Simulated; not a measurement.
# SiSe (SMILES [Si][Se]) at 6 levels

Wanted: a comparison of 6 runs (B2PLYP/STO-3G, PBE0/STO-3G, UB3LYP/STO-3G, UPBE0/STO-3G, MP2/STO-3G, UMP2/STO-3G) of SiSe. 

The results are computed with an electronic-structure code.

48 further runs of the same task are left out: 13 that didn't finish, 35 set aside as unsound or not needed.

## 1. The structure to begin with

SiSe has 2 atoms, charge 0, and is taken as a singlet. As SMILES, `[Si][Se]`. The Se2–Si1 distance was set to 5.311 Å, away from the relaxed value.

## 2. The energy at B2PLYP/STO-3G (run 1)

in.yaml reads:

```yaml
crystal:
  periodic: [false, false, false]
  atoms:
    - {symbol: Si, position_ang: [0.000000, 0.000000, -3.186770]}
    - {symbol: Se, position_ang: [0.000000, 0.000000, 2.124530]}
basis:
  gaussian: {orbitals: STO-3G}
hamiltonian: {xc: {name: B2PLYP}}
accuracy: high
correlation: {frozen_orbitals: {Se: 9, Si: 5}}
```

Command:

```sh
dft run in.yaml --threads 1 --pin off --max-ram 2610MiB --events-out events.jsonl --progress --plain --runs-dir runs
```

Output:

```text
Warning: RAYON_NUM_THREADS=1 ignored (pool sized by the plan → 1); use --threads N
Functional definition: B2PLYP
  name "B2PLYP"
  parameter a = 0.53
  parameter c = 0.27
  exchange = (1 - a)*b88_x + a*exact_x
  correlation = (1 - c)*lyp_c + c*(mp2_os + mp2_ss)
318 factors; integrals over basis functions are off by at most 4.0e-9 eV
mean field evaluation 1: about -72363.9784 eV, gradient 9.6e0 eV
mean field evaluation 2: about -72363.9862 eV, gradient 9.6e0 eV
mean field evaluation 4: about -72364.0947 eV, gradient 7.6e0 eV
mean field evaluation 8: about -72364.0948 eV, gradient 7.6e0 eV
mean field evaluation 16: about -72386.7294 eV, gradient 1.2e-1 eV
mean field evaluation 32: about -72386.7300 eV, gradient 1.7e-2 eV
mean field evaluation 64: about -72386.7354 eV, gradient 1.6e-3 eV
mean field evaluation 96: about -72386.7354 eV, gradient 5.3e-2 eV
mean field evaluation 128: about -72321.4981 eV, gradient 7.5e0 eV
mean field evaluation 160: about -72386.7318 eV, gradient 8.3e-2 eV
mean field -72386.73543985 eV, -2660.1634619231 hartree, gradient 2.3e-8 eV, S^2 0.000000; 12 other end points of the search recorded, 0 dependent functions left out; unrestricted orbitals would lower it
14 core orbitals not correlated: weight in the atoms' cores, before any rotation towards them, 1.000 or more for the frozen orbitals, at most 0.000 for the correlated occupied ones
reference -72386.73546084 eV, -2660.1634626943 hartree; 10, 10 occupied and 3, 3 virtual orbitals, 318 factors
second order -2.28645609 eV of doubles, -0.00000000 eV of singles
Total energy: -72387.35280399 eV, -2660.1861496365 hartree
```

It took 9.6 s on 1 thread of Arm Neoverse V1, shared host; peak memory 0.095 GiB.

## 3. A single-point energy at PBE0/STO-3G (run 2)

job.yaml reads:

```yaml
crystal:
  periodic: [false, false, false]
  atoms:
    - {symbol: Si, position_ang: [0.000000, 0.000000, -3.186770]}
    - {symbol: Se, position_ang: [0.000000, 0.000000, 2.124530]}
basis:
  gaussian:
    orbitals: STO-3G
hamiltonian:
  xc: pbe0
accuracy: high
```

Command:

```sh
dft run job.yaml --threads 1 --pin off --max-ram 2610MiB --events-out events.jsonl --progress --plain --runs-dir runs
```

Output (excerpt; [...] marks lines left out):

```text
Warning: RAYON_NUM_THREADS=1 ignored (pool sized by the plan → 1); use --threads N
Functional definition: PBE0
  name "PBE0"
[...]
318 factors; integrals over basis functions are off by at most 4.0e-9 eV
[...]
mean field -72390.17888634 eV, -2660.2900062474 hartree, gradient 1.2e-8 eV, S^2 0.000000; 10 other end points of the search recorded, 0 dependent functions left out
reference -72390.17888791 eV, -2660.2900063052 hartree; 24, 24 occupied and 3, 3 virtual orbitals, 318 factors
Total energy: -72390.17888791 eV, -2660.2900063052 hartree
```

Wall time 9 s (1 thread of Arm Neoverse V1, shared host).

Run 3 isn't shown in full; the table further down has it.

## 4. A single-point energy at UPBE0/STO-3G (run 4)

run.yaml reads:

```yaml
crystal:
  periodic: [false, false, false]
  atoms:
    - {symbol: Si, position_ang: [0.000000, 0.000000, -3.186770]}
    - {symbol: Se, position_ang: [0.000000, 0.000000, 2.124530]}
basis:
  gaussian:
    orbitals: STO-3G
magnetization:
  spin_polarized: true
  initial_magnetization: 0
hamiltonian:
  xc: pbe0
accuracy: high
```

Command:

```sh
dft run run.yaml --threads 1 --pin off --max-ram 2610MiB --events-out events.jsonl --progress --plain --runs-dir runs
```

Output (excerpt; [...] marks lines left out):

```text
Warning: RAYON_NUM_THREADS=1 ignored (pool sized by the plan → 1); use --threads N
[... 2 set-up lines as earlier in the session ...]
[...]
318 factors; integrals over basis functions are off by at most 4.0e-9 eV
[...]
mean field -72393.34585097 eV, -2660.4063900511 hartree, gradient 5.0e-8 eV, S^2 1.903171; 17 other end points of the search recorded, 0 dependent functions left out
reference -72393.34585271 eV, -2660.4063901147 hartree; 24, 24 occupied and 3, 3 virtual orbitals, 318 factors
Total energy: -72393.34585271 eV, -2660.4063901147 hartree
```

It took 50 s on 1 thread of Arm Neoverse V1, shared host; peak memory 0.14 GiB.

Run 5 isn't shown in full; the table further down has it.

## 5. A single-point energy at UMP2/STO-3G (run 6)

job.yaml: that of step 3 with these lines changed.

```diff
@@ -8,4 +8,7 @@
     orbitals: STO-3G
-hamiltonian:
-  xc: pbe0
+magnetization:
+  spin_polarized: true
+correlation:
+  method: mp2
+  frozen_orbitals: {Se: 9, Si: 5}
 accuracy: high
```

Command:

```sh
dft run job.yaml --threads 1 --pin off --max-ram 2610MiB --events-out events.jsonl --progress --plain --runs-dir runs
```

Output (excerpt; [...] marks lines left out):

```text
Warning: RAYON_NUM_THREADS=1 ignored (pool sized by the plan → 1); use --threads N
Functional definition: HF
  name "HF"
[...]
318 factors; integrals over basis functions are off by at most 4.0e-9 eV
[...]
mean field -72354.90662917 eV, -2658.9937747046 hartree, gradient 7.6e-9 eV, S^2 2.000005; 18 other end points of the search recorded, 0 dependent functions left out
14 core orbitals not correlated: weight in the atoms' cores, before any rotation towards them, 1.000 or more for the frozen orbitals, at most 0.000 for the correlated occupied ones
reference -72354.90662917 eV, -2658.9937747046 hartree; 10, 10 occupied and 3, 3 virtual orbitals, 318 factors
second order -0.19893699 eV of doubles, -0.00000000 eV of singles
Total energy: -72355.10556616 eV, -2659.0010855043 hartree
```

It took 2.5 s on 1 thread of Arm Neoverse V1, shared host; peak memory 0.09 GiB.

## 6. All runs side by side

```
run          level  frozen core orbitals   energy (Eh)  wall time
  1  B2PLYP/STO-3G                    14  -2660.186150      9.6 s
  2    PBE0/STO-3G                     –  -2660.290006        9 s
  3  UB3LYP/STO-3G                     –  -2660.726901       45 s
  4   UPBE0/STO-3G                     –  -2660.406390       50 s
  5     MP2/STO-3G                    14  -2658.850435      2.1 s
  6    UMP2/STO-3G                    14  -2659.001086      2.5 s
```

## 7. What came out

| quantity | value |
| --- | --- |
| run 6: total energy | -2659.00109 Eh |
| run 6: correlation energy (14 core orbitals frozen) | -7.3 mEh |
| run 6: ⟨S²⟩ of the reference determinant | 2.000 |

In words: Totals of different functionals can't be ranked against each other. In runs 1, 5 the log says that unrestricted orbitals would lower the reference, so the values rest on an unstable closed-shell determinant (other closed-shell runs at this shape may share the fault). In runs 1, 2, 3, 4, 5, 6 the basis is minimal, so the values are rough. In runs 1, 2, 5 a closed-shell determinant meets a far-stretched bond, which it describes badly. Spin contamination of the reference: run 6 ⟨S²⟩ = 2.00, run 4 ⟨S²⟩ = 1.90, run 3 ⟨S²⟩ = 1.87. Where it is this large, the reference is a mixture of spin states, and values that rest on it are in doubt. All runs together took 2 min, the longest 50 s.
